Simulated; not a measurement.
# Nb2B3: one candidate of a structure search, part 3 of 3

The task: take a trial cell of Nb2B3 to zero force and stress.

DFT PBE, scalar-relativistic, plane waves, PAW.

## (4) Spin check on a coarse mesh

input.yaml

```yaml
crystal:
  lattice:
    - [3.9591211861, 0.0, 0.0]
    - [-1.9795605931, 3.4286995239, 0.0]
    - [0.0, 0.0, 6.0200333761]
  atoms:
    - { symbol: Nb, position: [0.3333333333, 0.6666666667, 0.5], spin: 1.0 }
    - { symbol: Nb, position: [0.0, 0.0, 0.5], spin: 1.0 }
    - { symbol: B, position: [0.3333333333, 0.6666666667, 0.8699566076] }
    - { symbol: B, position: [0.3333333333, 0.6666666667, 0.1300433924] }
    - { symbol: B, position: [0.0, 0.0, 0.0] }
basis:
  ecutwfc: 420
kpoints:
  mp_grid: { grid: [6, 6, 4] }
hamiltonian:
  xc: pbe
scf:
  occupations: { method: gaussian, width: 0.1 }
  lower_state_search: "off"
output:
  forces: true
  stress: true
  eigenvalues: true
  populations: true
magnetization:
  spin_polarized: true
```

On the command line:

```sh
$ dft run input.yaml --threads 1 --pin off --max-ram 2560MiB --backend cpu --events-out ev --progress --plain --runs-dir out
```

The program printed, cut to the lines that bear on the results:

```text
[...]
SCF converged after 17 iterations
Magnetization: 0.0000 μB (17.5000 up, 17.5000 down)
Absolute magnetization: 0.0000 μB (∫|ρ↑−ρ↓|, with the PAW one-centre terms)
Spin contamination: 0.0000 ħ² per cell (⟨S²⟩ above its minimum at these occupations)
[...]
        0.000000       0.308313       0.000000
        0.000000       0.000000       0.218035
  P = ⅓ Tr σ = 0.2782 GPa (2.782 kbar)
--- Band table (eV; the first three rows and the last of 42) ---
[... band rows left out ...]
[...]
--- Löwdin populations: 5 sites ---
  site symbol       q [e]    m [muB]
     0     Nb     12.8422     0.0000
     1     Nb     12.7042     0.0000
     2      B      3.1989    -0.0000
     3      B      3.1989    -0.0000
     4      B      2.9499     0.0000
  spilling = 0.003025 (of n_electrons = 35.000000)
```

Wall time 13 s (1 thread of Arm Neoverse V2, shared host); peak memory 0.33 GiB.

Site by site:

```tsv
atom	Löwdin electrons
Nb1	12.84
Nb2	12.70
B3	3.20
B4	3.20
B5	2.95
```

The same cell is solved with trial moments on Nb. The largest site moment that stays is 0.00 μB and the cell's total 0.00 μB. The workflow keeps spin only above 0.25 μB on a site, so the next run goes without spin.

## (5) Full relaxation

The end of the coarse run is made exact in the group found at a tolerance of 0.06 Å and reduced to its primitive cell.

input.yaml

```yaml
crystal:
  lattice:
    - [3.9591211861, 0.0, 0.0]
    - [-1.9795605931, 3.4286995239, 0.0]
    - [0.0, 0.0, 6.0200333761]
  atoms:
    - { symbol: Nb, position: [0.3333333333, 0.6666666667, 0.5] }
    - { symbol: Nb, position: [0.0, 0.0, 0.5] }
    - { symbol: B, position: [0.3333333333, 0.6666666667, 0.8699566076] }
    - { symbol: B, position: [0.3333333333, 0.6666666667, 0.1300433924] }
    - { symbol: B, position: [0.0, 0.0, 0.0] }
basis:
  ecutwfc: 420
kpoints:
  mp_grid: { grid: [12, 12, 6] }
hamiltonian:
  xc: pbe
scf:
  occupations: { method: gaussian, width: 0.1 }
output:
  forces: true
  stress: true
  eigenvalues: true
relax:
  adjacent_minimum: "off"
  f_tol: 0.01
  max_steps: 80
  cell: { stress_tol: 0.05 }
```

On the command line:

```sh
$ dft run input.yaml --threads 1 --pin off --max-ram 2560MiB --backend cpu --events-out ev --progress --plain --runs-dir out
```

The program printed:

```text
Warning: RAYON_NUM_THREADS=1 ignored (pool sized by the plan → 1); use --threads N
Engine: dft, aarch64-unknown-linux-gnu
Pseudopotentials: kind: paw
Pseudopotential: Nb, paw, valence charge 13, recommended cutoff 420 eV (normal), Nb.paw
Pseudopotential: B, paw, valence charge 3, recommended cutoff 420 eV (normal), B.paw
Functional definition: PBE
  parameter kappa = 0.804
  parameter beta = 0.06672455060314922
  exchange = pbe_x(kappa = kappa, mu = beta*pi^2/3)
  correlation = pbe_c(beta = beta)
Crystal: 5 atoms, lattice volume = 81.720 Å³
Basis set: ecut = 420 eV, 1605 PW (Γ), exchange–correlation on 54×54×90 points (8 copies of the dense FFT grid, shifted against one another)
Bands: 23, of which v1, the nominal top of the filled ones, is band 18 counted from 1 (17 counted from 0)
Symmetry: 12 space group operations
Space group: P-6m2 (ITA 187), of the structure as read, at distance tolerance 4.3e-5 Å
k-points: 76 of 864 (time reversal used)
Non-local potential: Nb, projectors of the file, l = 0: 3, l = 1: 2, l = 2: 2, l = 3: 1
Non-local potential: B, projectors of the file, l = 0: 2, l = 1: 2, l = 2: 1
PAW form: soft (Blöchl's): semilocal exchange-correlation on the pseudo side does not see the compensation charge
PAW one-centre angular grid: Nb, 590 points (default); XC on 64 Gauss nodes
PAW one-centre angular grid: B, 110 points (default); XC on 64 Gauss nodes
Initial density: superposition of atomic densities (neutral atoms: chi_scale 0, normalization atom), corrected by the library's trained network
Initial wavefunctions: pseudopotential atomic-orbital guess
Functional: x = pbe(κ = 0.804, μ = 0.2195149727645171), c = pbe(β = 0.06672455060314922)
SCF iter   1: F=—  HF=-9562.309543 eV  |F-HF|=—  |Δ(HF+E_count)|=         —  Δρ=1.41e-2  dr2=5.30e-1  ethr=1.77e-3  ⟨swp⟩=5.0  Hψ=7748  notcnv=0
preconditioner: auto → LDOS  [metal: Δε(μ)=0.010 eV  Ē_g=5.258 eV  σ=0.100 eV  W_gap=0.05  n_scr=22 (ndim 8)  ℏωp=17.9 eV  f_vac=0.020  D(μ)=3.25/eV (n_scr^D=22)  β→1.0]
SCF iter   2: F=—  HF=-9562.258501 eV  |F-HF|=—  |Δ(HF+E_count)|=   5.10e-2  Δρ=5.03e-3  dr2=5.45e-2  ethr=1.51e-3  ⟨swp⟩=2.0  Hψ=2710  notcnv=0  defer=49
SCF iter   3: F=—  HF=-9562.251124 eV  |F-HF|=—  |Δ(HF+E_count)|=   7.38e-3  Δρ=6.07e-4  dr2=2.69e-4  ethr=1.56e-4  ⟨swp⟩=2.0  Hψ=2102  notcnv=0  defer=54
SCF iter   4: F=—  HF=-9562.251094 eV  |F-HF|=—  |Δ(HF+E_count)|=   2.99e-5  Δρ=2.01e-4  dr2=4.97e-5  ethr=7.68e-7  ⟨swp⟩=2.0  Hψ=2462  notcnv=0  defer=54
SCF iter   5: F=—  HF=-9562.251115 eV  |F-HF|=—  |Δ(HF+E_count)|=   2.07e-5  Δρ=8.86e-5  dr2=5.01e-6  ethr=1.42e-7  ⟨swp⟩=2.0  Hψ=2253  notcnv=0  defer=51
SCF iter   6: F=—  HF=-9562.251115 eV  |F-HF|=—  |Δ(HF+E_count)|=   2.61e-7  Δρ=2.18e-5  dr2=3.71e-7  ethr=1.43e-8  ⟨swp⟩=2.2  Hψ=2338  notcnv=0  defer=51
SCF iter   7: F=-9562.251115 eV  HF=-9562.251115 eV  |F-HF|=1.40e-9  |Δ(HF+E_count)|=   6.51e-8  Δρ=3.95e-6  dr2=1.19e-8  ethr=2.86e-10  ⟨swp⟩=8.3  Hψ=6943  notcnv=0
SCF 1 converged in 7 iterations: F = -9562.251115 eV  dr2 = 1.19e-8
relax step   1: F+E_penalty+E_count = -9562.25111547 eV  Δ(F+E_penalty+E_count) = +0.000e0 eV  max|allowed force component| = 8.878e-3 eV/Å  Δτ_max = 0.0000 Å  P = +0.910 GPa  Ω = 81.720 Å³  (7 SCF iters, dr2 threshold 1.00e-7 eV, accepted)
Crystal: 5 atoms, lattice volume = 82.496 Å³
Initial density: handed on by an earlier stage of this run
Initial wavefunctions: those handed on with the density
iter 1 solved again at ethr=1.16e-5 eV; its pass at ethr=3.10e-3 eV (dr2=4.07e-3 eV) is discarded
SCF iter   1: F=—  HF=-9562.257605 eV  |F-HF|=—  |Δ(HF+E_count)|=         —  Δρ=1.36e-3  dr2=4.01e-3  ethr=1.16e-5  ⟨swp⟩=1.9  Hψ=10588  notcnv=0
preconditioner: auto → LDOS  [metal: Δε(μ)=0.003 eV  Ē_g=5.235 eV  σ=0.100 eV  W_gap=0.02  n_scr=22 (ndim 8)  ℏωp=17.8 eV  f_vac=0.019  D(μ)=2.93/eV (n_scr^D=22)  β→1.0]
SCF iter   2: F=—  HF=-9562.257068 eV  |F-HF|=—  |Δ(HF+E_count)|=   5.37e-4  Δρ=4.01e-4  dr2=2.55e-4  ethr=1.15e-5  ⟨swp⟩=2.0  Hψ=2188  notcnv=0
SCF iter   3: F=—  HF=-9562.257062 eV  |F-HF|=—  |Δ(HF+E_count)|=   5.53e-6  Δρ=7.89e-5  dr2=8.28e-6  ethr=7.28e-7  ⟨swp⟩=2.2  Hψ=2457  notcnv=0
SCF iter   4: F=—  HF=-9562.257062 eV  |F-HF|=—  |Δ(HF+E_count)|=   8.28e-7  Δρ=2.39e-5  dr2=7.93e-7  ethr=1.43e-9  ⟨swp⟩=7.1  Hψ=8546  notcnv=0
SCF iter   5: F=-9562.257062 eV  HF=-9562.257062 eV  |F-HF|=4.54e-8  |Δ(HF+E_count)|=   4.92e-8  Δρ=7.57e-6  dr2=6.88e-8  ethr=1.43e-9  ⟨swp⟩=4.0  Hψ=5415  notcnv=0
SCF 2 converged in 5 iterations: F = -9562.257062 eV  dr2 = 6.88e-8
relax step   2: F+E_penalty+E_count = -9562.25706150 eV  Δ(F+E_penalty+E_count) = -5.946e-3 eV  max|allowed force component| = 4.821e-2 eV/Å  Δτ_max = 0.0007 Å  P = +0.279 GPa  Ω = 82.496 Å³  energy of the carried Pulay correction = -3.736e-4 eV  (5 SCF iters, dr2 threshold 5.00e-7 eV, accepted)
Crystal: 5 atoms, lattice volume = 82.801 Å³
Basis set: ecut = 420 eV, 1641 PW (Γ), exchange–correlation on 54×54×90 points (8 copies of the dense FFT grid, shifted against one another)
iter 1 solved again at ethr=2.53e-6 eV; its pass at ethr=3.10e-3 eV (dr2=8.87e-4 eV) is discarded
SCF iter   1: F=—  HF=-9562.258193 eV  |F-HF|=—  |Δ(HF+E_count)|=         —  Δρ=9.05e-4  dr2=1.01e-3  ethr=2.53e-6  ⟨swp⟩=2.4  Hψ=10234  notcnv=0
preconditioner: auto → LDOS  [metal: Δε(μ)=0.029 eV  Ē_g=5.210 eV  σ=0.100 eV  W_gap=0.16  n_scr=22 (ndim 8)  ℏωp=17.8 eV  f_vac=0.019  D(μ)=3.06/eV (n_scr^D=22)  β→1.0]
SCF iter   2: F=—  HF=-9562.258058 eV  |F-HF|=—  |Δ(HF+E_count)|=   1.35e-4  Δρ=2.60e-4  dr2=8.93e-5  ethr=2.53e-6  ⟨swp⟩=2.2  Hψ=2470  notcnv=0
SCF iter   3: F=—  HF=-9562.258068 eV  |F-HF|=—  |Δ(HF+E_count)|=   1.03e-5  Δρ=5.40e-5  dr2=2.57e-6  ethr=2.55e-7  ⟨swp⟩=2.2  Hψ=2971  notcnv=0
SCF iter   4: F=-9562.258067 eV  HF=-9562.258067 eV  |F-HF|=1.53e-7  |Δ(HF+E_count)|=   6.38e-7  Δρ=1.32e-5  dr2=2.52e-7  ethr=1.43e-9  ⟨swp⟩=6.7  Hψ=7903  notcnv=0
SCF 3 converged in 4 iterations: F = -9562.258067 eV  dr2 = 2.52e-7
relax step   3: F+E_penalty+E_count = -9562.25806720 eV  Δ(F+E_penalty+E_count) = -1.006e-3 eV  max|allowed force component| = 2.316e-2 eV/Å  Δτ_max = 0.0026 Å  P = +0.167 GPa  Ω = 82.801 Å³  energy of the carried Pulay correction = -5.070e-4 eV  (4 SCF iters, dr2 threshold 5.00e-7 eV, accepted)
Crystal: 5 atoms, lattice volume = 82.975 Å³
iter 1 solved again at ethr=4.05e-7 eV; its pass at ethr=3.10e-3 eV (dr2=1.42e-4 eV) is discarded
SCF iter   1: F=—  HF=-9562.258081 eV  |F-HF|=—  |Δ(HF+E_count)|=         —  Δρ=2.39e-4  dr2=1.31e-4  ethr=4.05e-7  ⟨swp⟩=2.1  Hψ=9865  notcnv=0
preconditioner: auto → LDOS  [metal: Δε(μ)=0.023 eV  Ē_g=5.200 eV  σ=0.100 eV  W_gap=0.13  n_scr=22 (ndim 8)  ℏωp=17.8 eV  f_vac=0.019  D(μ)=3.07/eV (n_scr^D=22)  β→1.0]
SCF iter   2: F=—  HF=-9562.258086 eV  |F-HF|=—  |Δ(HF+E_count)|=   4.40e-6  Δρ=1.04e-4  dr2=1.50e-5  ethr=3.75e-7  ⟨swp⟩=2.0  Hψ=2404  notcnv=0
SCF iter   3: F=—  HF=-9562.258083 eV  |F-HF|=—  |Δ(HF+E_count)|=   2.29e-6  Δρ=2.79e-5  dr2=1.32e-6  ethr=4.28e-8  ⟨swp⟩=2.0  Hψ=2384  notcnv=0
SCF iter   4: F=-9562.258083 eV  HF=-9562.258083 eV  |F-HF|=9.93e-8  |Δ(HF+E_count)|=   1.98e-7  Δρ=8.48e-6  dr2=1.26e-7  ethr=7.73e-10  ⟨swp⟩=4.9  Hψ=6760  notcnv=0
SCF 4 converged in 4 iterations: F = -9562.258083 eV  dr2 = 1.26e-7
relax step   4: F+E_penalty+E_count = -9562.25808315 eV  Δ(F+E_penalty+E_count) = -1.595e-5 eV  max|allowed force component| = 1.152e-2 eV/Å  Δτ_max = 0.0009 Å  P = -0.050 GPa  Ω = 82.975 Å³  energy of the carried Pulay correction = -5.984e-4 eV  (4 SCF iters, dr2 threshold 2.71e-7 eV, accepted)
Crystal: 5 atoms, lattice volume = 82.928 Å³
iter 1 solved again at ethr=2.46e-8 eV; its pass at ethr=3.10e-3 eV (dr2=8.59e-6 eV) is discarded
SCF iter   1: F=—  HF=-9562.258094 eV  |F-HF|=—  |Δ(HF+E_count)|=         —  Δρ=5.33e-5  dr2=8.20e-6  ethr=2.46e-8  ⟨swp⟩=2.0  Hψ=9951  notcnv=0
preconditioner: auto → LDOS  [metal: Δε(μ)=0.021 eV  Ē_g=5.203 eV  σ=0.100 eV  W_gap=0.11  n_scr=22 (ndim 8)  ℏωp=17.8 eV  f_vac=0.019  D(μ)=3.08/eV (n_scr^D=22)  β→1.0]
SCF iter   2: F=—  HF=-9562.258117 eV  |F-HF|=—  |Δ(HF+E_count)|=   2.28e-5  Δρ=1.99e-5  dr2=5.72e-7  ethr=2.34e-8  ⟨swp⟩=2.0  Hψ=2263  notcnv=0
SCF iter   3: F=—  HF=-9562.258117 eV  |F-HF|=—  |Δ(HF+E_count)|=   7.55e-8  Δρ=4.68e-6  dr2=4.15e-8  ethr=1.64e-9  ⟨swp⟩=2.0  Hψ=2359  notcnv=0
SCF iter   4: F=-9562.258117 eV  HF=-9562.258117 eV  |F-HF|=2.20e-9  |Δ(HF+E_count)|=   6.04e-9  Δρ=1.32e-6  dr2=2.93e-9  ethr=2.77e-11  ⟨swp⟩=4.0  Hψ=5453  notcnv=0
SCF 5 converged in 4 iterations: F = -9562.258117 eV  dr2 = 2.93e-9
relax step   5: F+E_penalty+E_count = -9562.25811715 eV  Δ(F+E_penalty+E_count) = -3.400e-5 eV  max|allowed force component| = 7.715e-4 eV/Å  Δτ_max = 0.0002 Å  P = -0.001 GPa  Ω = 82.928 Å³  energy of the carried Pulay correction = -5.746e-4 eV  (4 SCF iters, dr2 threshold 9.70e-9 eV, accepted)
Initial wavefunctions: pseudopotential atomic-orbital guess (no wavefunctions were taken with the density)
iter 1 solved again at ethr=7.99e-8 eV; its pass at ethr=3.10e-3 eV (dr2=2.80e-5 eV) is discarded
SCF iter   1: F=—  HF=-9562.258686 eV  |F-HF|=—  |Δ(HF+E_count)|=         —  Δρ=3.80e-5  dr2=9.11e-8  ethr=7.99e-8  ⟨swp⟩=3.6  Hψ=12549  notcnv=0
preconditioner: auto → LDOS  [metal: Δε(μ)=0.021 eV  Ē_g=5.203 eV  σ=0.100 eV  W_gap=0.12  n_scr=22 (ndim 8)  ℏωp=17.8 eV  f_vac=0.019  D(μ)=3.07/eV (n_scr^D=22)  β→1.0]
SCF iter   2: F=—  HF=-9562.258721 eV  |F-HF|=—  |Δ(HF+E_count)|=   3.53e-5  Δρ=3.73e-6  dr2=1.44e-8  ethr=2.60e-10  ⟨swp⟩=2.1  Hψ=3102  notcnv=0
SCF iter   3: F=—  HF=-9562.258721 eV  |F-HF|=—  |Δ(HF+E_count)|=   1.15e-9  Δρ=8.71e-7  dr2=7.48e-10  ethr=4.12e-11  ⟨swp⟩=2.2  Hψ=2476  notcnv=0
SCF iter   4: F=—  HF=-9562.258721 eV  |F-HF|=—  |Δ(HF+E_count)|=  1.95e-10  Δρ=2.76e-7  dr2=1.15e-10  ethr=2.14e-12  ⟨swp⟩=2.0  Hψ=2436  notcnv=0
SCF iter   5: F=-9562.258721 eV  HF=-9562.258721 eV  |F-HF|=3.64e-12  |Δ(HF+E_count)|=  1.46e-11  Δρ=1.24e-7  dr2=1.07e-11  ethr=1.00e-12  ⟨swp⟩=5.0  Hψ=6404  notcnv=0
SCF 6 converged in 5 iterations: F = -9562.258721 eV  dr2 = 1.07e-11
relax step   6: F+E_penalty+E_count = -9562.25872123 eV  Δ(F+E_penalty+E_count) = -6.041e-4 eV  max|allowed force component| = 3.705e-4 eV/Å  Δτ_max = 0.0000 Å  P = +0.005 GPa  Ω = 82.928 Å³  stress off target by 6.20e-3 GPa  SCF on the basis re-selected at this cell (its energy is not comparable with the rows above)  (5 SCF iters)
basis re-selected at this cell: Δ(F+E_penalty+E_count) = -6.041e-4 eV, ΔP = +0.005 GPa vs the last step (what re-selecting the basis moved, of the pressure what is left beyond the Pulay correction that the steps carried, after the strain that the cell walked since its last selection, with what the two solves' SCF thresholds leave and, on support functions, any second-order correction that the steps lacked; it is no measure of the basis error at this ecutwfc). This SCF's stress stands 6.20e-3 GPa from its target on what of the cell is left free (relax.cell.stress_tol is 5.00e-2 GPa) and its largest allowed force component is 3.70e-4 eV/Å (relax.f_tol is 1.00e-2 eV/Å): within both
SCF converged after 5 iterations
Free energy (F): -9562.258721 eV
Harris-Foulkes:  -9562.258721 eV  (|F-HF|=3.64e-12)
Internal energy: -9562.243357 eV  (E = F + TS)
E sigma→0 (E₀):  -9562.251039 eV
Entropy (-TS):   -0.015365 eV (-3.073 meV/atom)
Fermi energy:    8.829737 eV
--- Per-component energies (eV) ---
  E_band       = -328.479977
  E_kinetic    = 922.429539
  E_local      = -3024.683925  (includes V_loc(G=0)·N_el)
  E_nonlocal   = 287.304845
  E_hartree    = 1121.817142
  E_xc         = -439.338220
  E_vxc        = -529.772785  (∫ρ·V_xc dr)
  E_paw        = -6385.587493  (= ΣΔE_a)
  E_vpaw       = -227.391764  (= ΣTr[D̂ρ^β])
  E_aug_tail   = 0.000006  (compensation charges beyond the density's cutoff)
  E_ewald      = -2044.185250
  E_smearing   = -0.015365  (= −TS)
  E_closure    = 0.000000  (closes the sum)
  Σ components = -9562.258721   (vs F -9562.258721, Δ=0.00e0)
--- Forces (eV/Å), atoms counted from 1 ---
  atom   1  Nb     0.00000000    -0.00000000     0.00000000
  atom   2  Nb     0.00000000     0.00000000     0.00000000
  atom   3  B     -0.00000000     0.00000000    -0.00037048
  atom   4  B     -0.00000000     0.00000000     0.00037048
  atom   5  B      0.00000000    -0.00000000     0.00000000
  max |Σ_I F_I| component: 2.41e-16 eV/Å
--- Stress (GPa, compression-positive) ---
        0.006203      -0.000000       0.000000
       -0.000000       0.006203       0.000000
        0.000000       0.000000       0.001245
  P = ⅓ Tr σ = 0.0046 GPa (0.046 kbar)
--- Band table (eV; the first three rows and the last of 76) ---
  k-point 0: bands = ["-45.8383", "-44.3521", "-22.9816", "-22.9816", "-21.8481", "-20.6713", "-19.9487", "-19.9487", "-1.1343", "4.8089", "5.3692", "6.2871", "7.2813", "7.5431", "7.5431", "7.6850", "7.6850", "9.5106", "9.5106", "10.9130", "10.9130", "11.9246", "11.9246"]
  k-point 1: bands = ["-45.8383", "-44.3521", "-22.9816", "-22.9816", "-21.8482", "-20.6713", "-19.9487", "-19.9487", "-1.0772", "3.9672", "6.1370", "6.4028", "7.0649", "7.0649", "7.4493", "8.3062", "8.3062", "9.5237", "9.5237", "10.8926", "10.8926", "11.0322", "11.6727"]
  k-point 2: bands = ["-45.8383", "-44.3521", "-22.9816", "-22.9816", "-21.8483", "-20.6713", "-19.9487", "-19.9487", "-0.9518", "3.1898", "6.2420", "6.7236", "6.7236", "6.9189", "8.1685", "8.9932", "8.9932", "9.5450", "9.5450", "10.1918", "10.8299", "10.8299", "11.3991"]
  k-point 75: bands = ["-45.4168", "-44.8423", "-23.3916", "-21.6532", "-21.5542", "-21.2147", "-20.9940", "-19.3575", "0.6797", "2.6483", "4.4048", "4.6312", "4.9919", "6.8105", "7.9273", "7.9986", "8.7374", "8.8031", "9.3631", "10.6013", "11.2928", "12.7643", "12.8717"]
--- Relaxed structure (5 steps of the walk, 5 accepted, 1 SCFs on fresh bases) ---
  F+E_penalty+E_count = -9562.25872123 eV   max|allowed force component| = 3.705e-4 eV/Å   (the final SCF, on the basis selected at the relaxed cell)
  cell:  # Å, volume = 82.9284 Å³
    - [3.9952318414556807, 2.913084855372407e-11, 0.0]
    - [-1.9976159207530684, 3.459972268694536, 0.0]
    - [0.0, 0.0, 5.999135228868358]
  atoms:
    - { symbol: Nb, position: [0.33333333333333326, 0.6666666666666666, 0.5] }
    - { symbol: Nb, position: [1.5407439555097887e-33, -2.4424906545113865e-17, 0.5] }
    - { symbol: B, position: [0.33333333333333326, 0.6666666666666666, 0.8695095892313709] }
    - { symbol: B, position: [0.33333333333333326, 0.6666666666666666, 0.13049041076862908] }
    - { symbol: B, position: [1.5407439555097887e-33, -2.4424906545113865e-17, 3.601980602931111e-21] }
```

Wall time 67 s (1 thread of Arm Neoverse V2, shared host); peak memory 0.4 GiB.

Step by step:

```csv
step,energy from step 1 (eV/cell),largest force component (eV/Å),pressure (GPa),volume (Å³)
1,0.0000,0.0089,0.91,81.72
2,-0.0059,0.0482,0.28,82.50
3,-0.0070,0.0232,0.17,82.80
4,-0.0070,0.0115,-0.05,82.98
5,-0.0070,0.0008,0.00,82.93
6,-0.0076,0.0004,0.00,82.93
```

Step 1 is the start. Step 6 repeats the geometry before it on a plane-wave basis chosen anew for that cell, so its energy need not be comparable with the rows above.

|  | before | after | change |
| --- | --- | --- | --- |
| a (Å) | 3.959 | 3.995 | +0.9 % |
| b (Å) | 3.959 | 3.995 | +0.9 % |
| c (Å) | 6.020 | 5.999 | -0.3 % |
| volume (Å³/atom) | 16.34 | 16.59 | +1.5 % |
| shortest distance (Å) | 1.566 | 1.566 | 0.0 % |
| space group (0.01 Å) | P-6m2 | P-6m2 | same |

Forces and stress were held to the start's 12 operations: a distortion of lower symmetry was not tested.

## (6) Changed: structure, accuracy low

input.yaml

```yaml
crystal:
  lattice:
    - [3.9952318415, 0.0, 0.0]
    - [-1.9976159208, 3.4599722687, 0.0]
    - [0.0, 0.0, 5.9991352289]
  atoms:
    - { symbol: Nb, position: [0.3333333333, 0.6666666667, 0.5] }
    - { symbol: Nb, position: [0.0, 0.0, 0.5] }
    - { symbol: B, position: [0.3333333333, 0.6666666667, 0.8695095892] }
    - { symbol: B, position: [0.3333333333, 0.6666666667, 0.1304904108] }
    - { symbol: B, position: [0.0, 0.0, 0.0] }
basis:
  ecutwfc: 420
kpoints:
  mp_grid: { grid: [12, 12, 6] }
hamiltonian:
  xc: pbe
scf:
  occupations: { method: gaussian, width: 0.1 }
output:
  forces: true
  eigenvalues: true
  stress: true
accuracy: low
```

On the command line:

```sh
$ dft run input.yaml --threads 1 --pin off --max-ram 2560MiB --backend cpu --events-out ev --progress --plain --runs-dir out
```

The program printed, cut to the lines that bear on the results:

```text
Warning: RAYON_NUM_THREADS=1 ignored (pool sized by the plan → 1); use --threads N
[...]
Pseudopotentials: kind: paw
Pseudopotential: Nb, paw, valence charge 13, recommended cutoff 420 eV (normal), Nb.paw
Pseudopotential: B, paw, valence charge 3, recommended cutoff 420 eV (normal), B.paw
Functional definition: PBE
[...]
Crystal: 5 atoms, lattice volume = 82.928 Å³
[...]
  atom   2  Nb     0.00000000     0.00000000     0.00000000
  atom   3  B      0.00000000     0.00000000    -0.00047651
  atom   4  B     -0.00000000     0.00000000     0.00047651
  atom   5  B      0.00000000    -0.00000000     0.00000000
[...]
--- Stress (GPa, compression-positive) ---
        0.006237      -0.000000      -0.000000
       -0.000000       0.006237       0.000000
       -0.000000       0.000000       0.001527
  P = ⅓ Tr σ = 0.0047 GPa (0.047 kbar)
--- Band table (eV; the first three rows and the last of 76) ---
[... band rows left out ...]
[...]
```

Run time: 11 s. Hardware: 1 thread of Arm Neoverse V2, shared host; peak memory 0.37 GiB.

```tsv
run	ending	energy change	pressure (GPa)	gap (eV)	force (eV/Å)	cycles	time
step 5	converged	0	0.0	0.00	0.00	-	67 s
variant	converged	0.0 meV/atom	0.0	0.00	0.00	7	11 s
```

The changed input (accuracy level) leaves the energy the same to the digits printed.

## (7) Outcome

The summary covers parts 1 to 3. Changes of volume or cell count from the first structure of part 1.

| quantity | value |
| --- | --- |
| symmetry at the end (tolerance 0.05 Å) | space group P-6m2 (No. 187) |
| conventional cell | a = 3.995 Å, b = 3.995 Å, c = 5.999 Å, α = 90.00°, β = 90.00°, γ = 120.00° |
| volume | 16.59 Å³/atom |
| energy over the elements | +2.01 eV/atom |
| gap on the mesh | none (metal) |

The space group P-6m2 (No. 187) is kept, and the volume per atom grows by 28.7 % from the first guess. With a positive formation energy it can't be a ground state. No finished test with a distortion of lower symmetry is shown, so the end may be a saddle point. Other magnetic orders were not searched.
